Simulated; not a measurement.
Born–Oppenheimer molecular dynamics of a periodic cell of 39 atoms, Ba8Na3Os4O24 (host Ba2NaOsO6, host structure Fm-3m, one Na atom removed), cell charge -1. It starts from an unrelaxed structure (largest force component 0.63 eV/Å).

Method: DFT PBE, scalar-relativistic, plane waves, PAW. Settings: cutoff 420 eV, k mesh 1x1x1, fermi-dirac smearing 0.05 eV, no spin polarisation.

```
ensemble        : NVT, Nosé–Hoover chain
time step       : 1 fs
steps asked     : 220
set temperature : 1500 K
thermostat      : time constant 50 fs, chain length 3
seed            : 523569
```

Frames 5 fs apart, positions in Å.

Velocities at 70.0 fs (Å/ps):

```
Na 7.26 -2.85 7.82
Ba -0.10 -1.52 1.31
Ba -2.51 1.81 3.89
Os 0.82 -1.43 -0.01
O 4.47 6.77 -12.43
O 4.58 -0.70 -9.55
O 5.44 9.40 -15.85
O 2.98 -0.03 4.64
O 6.55 9.21 -6.93
O -3.55 0.73 -0.50
Na -2.77 -4.84 -5.68
Ba 3.63 1.75 0.16
Ba 1.40 -0.23 2.66
Os -1.79 -0.44 0.39
O 2.44 2.10 -8.90
O -5.67 13.49 -1.79
O -5.93 4.29 9.15
O -3.78 3.15 9.05
O 3.22 -4.55 -14.48
O -5.86 -1.34 -1.20
Na -6.51 3.24 5.37
Ba -0.88 0.67 0.13
Ba 1.12 1.19 -3.19
Os 4.37 -0.61 -0.54
O -5.41 3.39 -0.13
O 6.89 -7.95 9.60
O 5.40 -4.23 4.17
O 2.15 0.80 9.84
O 1.58 -2.48 7.94
O 9.61 7.53 -3.41
Ba -1.45 -1.75 -0.21
Ba -3.48 -1.19 -1.70
Os -2.44 -3.06 -0.36
O 5.17 1.59 -11.78
O -3.99 -1.83 -7.39
O 6.10 0.10 -16.53
O -8.26 9.72 0.03
O -8.54 18.04 4.52
O -4.36 -1.23 21.11
```

```xyz
39
Lattice="8.3699 0.0000 0.0000 0.0000 8.3699 0.0000 0.0000 0.0000 8.3699" Properties=species:S:1:pos:R:3 time_fs=70.0 energy_less_start_eV=4.693 T=952
Na 4.166 4.458 4.213
Ba 2.014 2.108 2.276
Ba 6.200 6.333 6.583
Os 0.076 -0.070 -0.151
O 1.564 3.963 3.764
O 4.080 2.141 3.857
O 6.348 4.186 4.332
O 4.374 6.650 4.815
O 4.338 4.834 1.910
O 3.961 3.879 6.399
Na 0.115 -0.191 4.016
Ba 6.627 6.322 2.082
Ba 2.088 2.125 6.525
Os 4.043 4.163 -0.020
O 6.314 0.387 4.194
O 0.043 5.821 4.083
O 2.542 0.070 4.277
O -0.242 1.986 4.049
O 0.342 0.167 1.687
O -0.247 -0.147 6.383
Na -0.091 4.201 -0.029
Ba 6.374 2.270 6.270
Ba 2.107 6.231 1.896
Os 4.421 0.099 4.208
O 5.871 4.288 -0.155
O -0.132 1.976 -0.371
O 2.152 4.276 0.241
O 0.075 6.378 -0.071
O 0.204 4.107 6.023
O -0.365 3.878 2.143
Ba 1.930 6.151 6.294
Ba 6.162 2.226 1.994
Os -0.159 3.928 4.139
O 1.922 0.058 -0.403
O 3.967 5.976 -0.373
O 6.462 -0.135 0.272
O 4.181 2.298 0.431
O 4.475 0.595 5.911
O 4.416 -0.301 2.330
39
Lattice="8.3699 0.0000 0.0000 0.0000 8.3699 0.0000 0.0000 0.0000 8.3699" Properties=species:S:1:pos:R:3 time_fs=75.0 energy_less_start_eV=4.034 T=1121
Na 4.201 4.441 4.250
Ba 2.014 2.100 2.282
Ba 6.187 6.343 6.602
Os 0.079 -0.075 -0.151
O 1.611 4.000 3.706
O 4.110 2.123 3.806
O 6.383 4.231 4.253
O 4.390 6.654 4.831
O 4.367 4.870 1.868
O 3.941 3.883 6.409
Na 0.102 -0.215 3.990
Ba 6.644 6.330 2.083
Ba 2.095 2.123 6.537
Os 4.035 4.162 -0.017
O 6.312 0.387 4.145
O 0.011 5.897 4.072
O 2.507 0.088 4.320
O -0.255 2.021 4.099
O 0.359 0.137 1.623
O -0.274 -0.157 6.377
Na -0.124 4.214 -0.002
Ba 6.369 2.272 6.270
Ba 2.113 6.237 1.880
Os 4.442 0.097 4.205
O 5.860 4.302 -0.157
O -0.093 1.921 -0.319
O 2.180 4.246 0.259
O 0.088 6.386 -0.020
O 0.208 4.090 6.059
O -0.318 3.920 2.136
Ba 1.923 6.142 6.293
Ba 6.144 2.219 1.986
Os -0.172 3.913 4.137
O 1.945 0.060 -0.460
O 3.944 5.973 -0.412
O 6.509 -0.136 0.183
O 4.130 2.358 0.426
O 4.432 0.686 5.946
O 4.393 -0.306 2.447
39
Lattice="8.3699 0.0000 0.0000 0.0000 8.3699 0.0000 0.0000 0.0000 8.3699" Properties=species:S:1:pos:R:3 time_fs=80.0 energy_less_start_eV=4.368 T=1090
Na 4.234 4.420 4.283
Ba 2.014 2.090 2.287
Ba 6.173 6.354 6.621
Os 0.079 -0.077 -0.154
O 1.683 4.043 3.662
O 4.154 2.080 3.749
O 6.425 4.271 4.178
O 4.411 6.669 4.833
O 4.386 4.886 1.814
O 3.918 3.886 6.440
Na 0.092 -0.236 3.970
Ba 6.659 6.339 2.084
Ba 2.103 2.121 6.548
Os 4.027 4.163 -0.013
O 6.288 0.371 4.091
O -0.023 5.977 4.058
O 2.468 0.099 4.358
O -0.257 2.083 4.157
O 0.380 0.098 1.595
O -0.293 -0.175 6.372
Na -0.156 4.221 0.023
Ba 6.363 2.274 6.272
Ba 2.121 6.244 1.865
Os 4.461 0.097 4.203
O 5.881 4.308 -0.164
O -0.049 1.843 -0.259
O 2.200 4.202 0.274
O 0.106 6.396 0.034
O 0.200 4.062 6.081
O -0.279 3.965 2.147
Ba 1.917 6.134 6.290
Ba 6.126 2.211 1.977
Os -0.185 3.901 4.133
O 1.957 0.050 -0.511
O 3.915 5.982 -0.456
O 6.577 -0.140 0.090
O 4.068 2.426 0.416
O 4.393 0.772 5.989
O 4.369 -0.315 2.557
39
Lattice="8.3699 0.0000 0.0000 0.0000 8.3699 0.0000 0.0000 0.0000 8.3699" Properties=species:S:1:pos:R:3 time_fs=85.0 energy_less_start_eV=5.251 T=944
Na 4.263 4.395 4.311
Ba 2.016 2.079 2.290
Ba 6.160 6.365 6.639
Os 0.077 -0.075 -0.160
O 1.756 4.093 3.642
O 4.211 2.020 3.686
O 6.453 4.307 4.109
O 4.436 6.692 4.824
O 4.398 4.883 1.755
O 3.896 3.889 6.485
Na 0.086 -0.252 3.956
Ba 6.673 6.347 2.085
Ba 2.110 2.117 6.557
Os 4.020 4.169 -0.009
O 6.258 0.343 4.036
O -0.057 6.045 4.043
O 2.434 0.103 4.387
O -0.250 2.144 4.216
O 0.404 0.052 1.619
O -0.303 -0.198 6.365
Na -0.186 4.222 0.044
Ba 6.356 2.274 6.273
Ba 2.129 6.252 1.850
Os 4.476 0.101 4.210
O 5.929 4.303 -0.176
O -0.004 1.761 -0.195
O 2.201 4.149 0.286
O 0.127 6.402 0.087
O 0.179 4.028 6.082
O -0.251 4.005 2.173
Ba 1.910 6.128 6.285
Ba 6.109 2.202 1.969
Os -0.193 3.894 4.128
O 1.954 0.024 -0.554
O 3.883 6.000 -0.498
O 6.644 -0.145 0.004
O 4.001 2.470 0.408
O 4.362 0.846 6.022
O 4.336 -0.339 2.600
39
Lattice="8.3699 0.0000 0.0000 0.0000 8.3699 0.0000 0.0000 0.0000 8.3699" Properties=species:S:1:pos:R:3 time_fs=90.0 energy_less_start_eV=5.637 T=899
Na 4.285 4.367 4.333
Ba 2.018 2.068 2.293
Ba 6.146 6.377 6.657
Os 0.079 -0.073 -0.169
O 1.818 4.146 3.648
O 4.280 1.955 3.622
O 6.452 4.338 4.051
O 4.464 6.718 4.810
O 4.404 4.864 1.697
O 3.879 3.890 6.531
Na 0.084 -0.257 3.950
Ba 6.686 6.354 2.087
Ba 2.118 2.111 6.564
Os 4.016 4.182 -0.004
O 6.242 0.309 3.986
O -0.091 6.089 4.030
O 2.414 0.105 4.409
O -0.234 2.171 4.274
O 0.428 0.002 1.685
O -0.300 -0.225 6.354
Na -0.211 4.216 0.061
Ba 6.349 2.273 6.276
Ba 2.139 6.260 1.837
Os 4.485 0.108 4.224
O 5.987 4.285 -0.193
O 0.038 1.704 -0.132
O 2.181 4.094 0.295
O 0.151 6.399 0.133
O 0.146 3.991 6.065
O -0.237 4.034 2.210
Ba 1.904 6.122 6.279
Ba 6.091 2.193 1.960
Os -0.195 3.895 4.121
O 1.935 -0.018 -0.587
O 3.849 6.022 -0.535
O 6.680 -0.149 -0.062
O 3.939 2.465 0.410
O 4.346 0.899 6.035
O 4.293 -0.387 2.554
```

Of the whole run (220 fs, mean temperature of the second half 1457 K): The conserved energy stayed within 0.37 meV per atom of its start (net change 0.37 meV per atom), so the integration is sound. A run of 0.22 ps of so small a system gives no equilibrium averages. Limits of this set-up: coarse k mesh, charged cell in a uniform background, uncorrected.

Run time: 12 min on 2 threads of Arm Neoverse V2 (shared host), peak memory 0.78 GiB.
